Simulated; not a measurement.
# CH2AsN: energy of protonation at one site, by script

Wanted for CH2AsN: the energy of protonation at one site.

Program: the Python package of the program. Level of theory: r2SCAN/def2-SVP. These are calculated values, not measurements.

**1. The structure**

Bond lengths: C1–N2 1.467 Å, C1–As3 1.854 Å, N2–As3 1.778 Å, C1–H4 1.052 Å, As3–H5 1.573 Å. Angles: C1–N2–As3 68.9°, N2–C1–As3 63.5°, N2–C1–H4 150.1°, As3–C1–H4 146.4°, C1–As3–N2 47.6°, C1–As3–H5 89.3°, N2–As3–H5 92.8°.

The script holds or builds the structure itself.

**2. The code**

run_pa.py

```python
# -*- coding: utf-8 -*-
"""Proton affinity of CH2AsN at one site."""

import warnings

import dft
import numpy as np

BASIS = "def2-SVP"
FUNCTIONAL = "r2scan"
CHARGE = 1
FORCE_TOL = 0.01


def main():
    warnings.simplefilter("ignore", dft.DeckWarning)

    system = (
        dft.Crystal.molecule()
        .atom("C", (0.0219, -0.7347, 0.2751))
        .atom("N", (-1.1937, 0.0863, 0.2429))
        .atom("As", (-0.1005, 0.5113, -1.0927))
        .atom("H", (0.6144, -1.4678, 0.7417))
        .atom("H", (0.7078, 1.5313, -0.2084))
    )

    calculation = (
        system.calculation()
        .basis(gaussian=BASIS)
        .functional(FUNCTIONAL)
    )
    symbols = [site.symbol for site in system.cartesian_sites]
    start = np.array([site.position_ang for site in system.cartesian_sites], dtype=float)
    rep = calculation.relax(force_tolerance=0.01).run().report
    end = np.array(rep["positions_ang"])

    # start the new hydrogen opposite the existing bonds
    away = sum((end[1] - end[j]) / np.linalg.norm(end[1] - end[j]) for j in [0, 2]) + np.array([0.15, 0.1, -0.2])
    proton = end[1] + 1.0 * away / np.linalg.norm(away)
    acid = dft.Crystal.molecule()
    for symbol, place in zip(symbols, end):
        acid = acid.atom(symbol, place.tolist())
    acid = acid.atom("H", proton.tolist())
    protonated = (
        acid.calculation()
        .basis(gaussian=BASIS)
        .functional(FUNCTIONAL)
        .charge(CHARGE)
        .relax(force_tolerance=FORCE_TOL, max_steps=80)
    )
    after = protonated.run().report
    xyz = np.array(after["positions_ang"])
    reach = np.linalg.norm(xyz[:-1] - xyz[-1], axis=1)
    print(f"base {rep['free_energy_ev']:.5f} eV, protonated {after['free_energy_ev']:.5f} eV")
    print(f"the proton ends {reach.min():.3f} A from {symbols[reach.argmin()]}{reach.argmin()}")
    print(f"electronic proton affinity {(rep['free_energy_ev'] - after['free_energy_ev']):.3f} eV")


if __name__ == "__main__":
    main()
```

**3. What the engine is handed**

The package turns the script's settings into the engine's input (first run):

```yaml
crystal:
  periodic: [false, false, false]
  atoms:
    - { symbol: C, position_ang: [0.0219, -0.7347, 0.2751] }
    - { symbol: "N", position_ang: [-1.1937, 0.0863, 0.2429] }
    - { symbol: As, position_ang: [-0.1005, 0.5113, -1.0927] }
    - { symbol: H, position_ang: [0.6144, -1.4678, 0.7417] }
    - { symbol: H, position_ang: [0.7078, 1.5313, -0.2084] }
basis:
  gaussian:
    orbitals: def2-SVP
hamiltonian:
  xc: r2scan
relax:
  f_tol: 0.01
```

**4. Running it**

Command:

```console
> python run_pa.py
```

The program printed:

```text
base -63387.81931 eV, protonated -63396.68532 eV
the proton ends 1.030 A from N1
electronic proton affinity 8.866 eV
```

Wall time 54 s (1 thread of Arm Neoverse V2, shared host); peak memory 0.22 GiB.

**5. Inputs of later runs**

The engine's inputs for the other runs:

Run 2, against run 1:

```diff
@@ -4,5 +4,6 @@
-    - { symbol: C, position_ang: [0.0219, -0.7347, 0.2751] }
-    - { symbol: "N", position_ang: [-1.1937, 0.0863, 0.2429] }
-    - { symbol: As, position_ang: [-0.1005, 0.5113, -1.0927] }
-    - { symbol: H, position_ang: [0.6144, -1.4678, 0.7417] }
-    - { symbol: H, position_ang: [0.7078, 1.5313, -0.2084] }
+    - { symbol: C, position_ang: [-0.025836445102354003, -0.7079257466971046, 0.260291126066212] }
+    - { symbol: "N", position_ang: [-1.1155914863648844, -0.12329396629772785, 0.38544648647251306] }
+    - { symbol: As, position_ang: [0.006579347731420044, 0.6126183734564968, -1.156019435436066] }
+    - { symbol: H, position_ang: [0.474006709243331, -1.5398441590273277, 0.7787070602384201] }
+    - { symbol: H, position_ang: [0.7107418744924869, 1.6848454985656638, -0.30982523734107914] }
+    - { symbol: H, position_ang: [-1.99580898685196, 0.021775989404337392, 0.8373002900294663] }
@@ -13,0 +15 @@
+total_charge: 1.0
@@ -15,0 +18 @@
+  max_steps: 80
```

**6. What the script built**

Run 2 starts from these 6 atoms:

```xyz
6

C    -0.026   -0.708    0.260
N    -1.116   -0.123    0.385
As    0.007    0.613   -1.156
H     0.474   -1.540    0.779
H     0.711    1.685   -0.310
H    -1.996    0.022    0.837
```

**7. What each run gave**

One row for each of the 2 runs:

```csv
run,system,energy (eV),SCF cycles in all,CPU time (s)
1,CH2AsN,-63387.8193,103,29
2,"CH3AsN, charge +1",-63396.6853,82,25
```

Totals carry meaning only in balanced differences at one level of theory.

**8. Path of the relaxation of run 1**

Step by step:

| step | E - E(step 1) (eV) | largest force component (eV/Å) |
| --- | --- | --- |
| 1 | 0.0000 | 6.8412 |
| 2 | -1.5152 | 3.4042 |
| 3 | -1.6278 | 7.1907 |
| 4 | -1.6017 | 2.8994 |
| 5 | -1.9413 | 0.4842 |
| 6 | -1.9468 | 0.1925 |
| 7 | -1.9498 | 0.1830 |
| 8 | -1.9502 | 0.0314 |
| 9 | -1.9502 | 0.0139 |
| 10 | -1.9502 | 0.0022 |

Step 1 is the start. Step 4 was tried and not accepted.


Before: Bond lengths: C1–N2 1.467 Å, C1–As3 1.854 Å, N2–As3 1.778 Å, C1–H4 1.052 Å, As3–H5 1.573 Å. Angles: C1–N2–As3 68.9°, N2–C1–As3 63.5°, N2–C1–H4 150.1°, As3–C1–H4 146.4°, C1–As3–N2 47.6°, C1–As3–H5 89.3°, N2–As3–H5 92.8°.

After: Bond lengths: C1–N2 1.243 Å, C1–As3 1.937 Å, N2–As3 2.044 Å, C1–H4 1.100 Å, As3–H5 1.537 Å. Angles: C1–N2–As3 67.2°, N2–C1–As3 76.6°, N2–C1–H4 134.9°, As3–C1–H4 148.5°, C1–As3–N2 36.3°, C1–As3–H5 94.6°, N2–As3–H5 95.0°.

**9. Path of the relaxation of run 2**

Step by step:

| step | energy from step 1 (eV) | largest force component (eV/Å) |
| --- | --- | --- |
| 1 | 0.0000 | 1.5591 |
| 2 | -0.0627 | 1.0317 |
| 3 | -0.1168 | 0.6134 |
| 4 | -0.1414 | 0.5561 |
| 5 | -0.1503 | 0.1956 |
| 6 | -0.1517 | 0.0419 |
| 7 | -0.1518 | 0.0096 |

Step 1 is the start.

Before: Bond lengths: C1–N2 1.243 Å, C1–As3 1.937 Å, N2–As3 2.044 Å, C1–H4 1.100 Å, As3–H5 1.537 Å, N2–H6 1.000 Å. Angles: C1–N2–As3 67.2°, C1–N2–H6 152.3°, As3–N2–H6 140.5°, N2–C1–As3 76.6°, N2–C1–H4 134.9°, As3–C1–H4 148.5°, C1–As3–N2 36.3°, C1–As3–H5 94.6°, N2–As3–H5 95.0°.

After: Bond lengths: C1–N2 1.255 Å, C1–As3 1.967 Å, N2–As3 1.989 Å, C1–H4 1.101 Å, As3–H5 1.533 Å, N2–H6 1.030 Å. Angles: C1–N2–As3 70.5°, C1–N2–H6 136.3°, As3–N2–H6 153.1°, N2–C1–As3 72.5°, N2–C1–H4 134.0°, As3–C1–H4 153.5°, C1–As3–N2 37.0°, C1–As3–H5 92.7°, N2–As3–H5 93.3°.

**10. Summary of results**

| quantity | value |
| --- | --- |
| electronic proton affinity | 8.866 eV |
| runs compared | 2 |
| moves of the relaxation of run 1 | 8 |
| energy gained in run 1 | 1.950 eV |
| last largest force component of run 1 | 0.0022 eV/Å |
| moves of the relaxation of run 2 | 6 |
| energy gained in run 2 | 0.152 eV |
| last largest force component of run 2 | 0.0096 eV/Å |

**Reading.** Run 1: The relaxation took 8 moves; the largest shift is 0.265 Å, of atom 2 (N). Run 2: The relaxation took 6 moves; the largest shift is 0.123 Å, of atom 6 (H). The proton is put on one chosen atom, which needn't be the most basic site, so the molecule's proton affinity can be higher; the ends are stationary points, not checked by frequencies, and zero-point and thermal terms count only where printed.
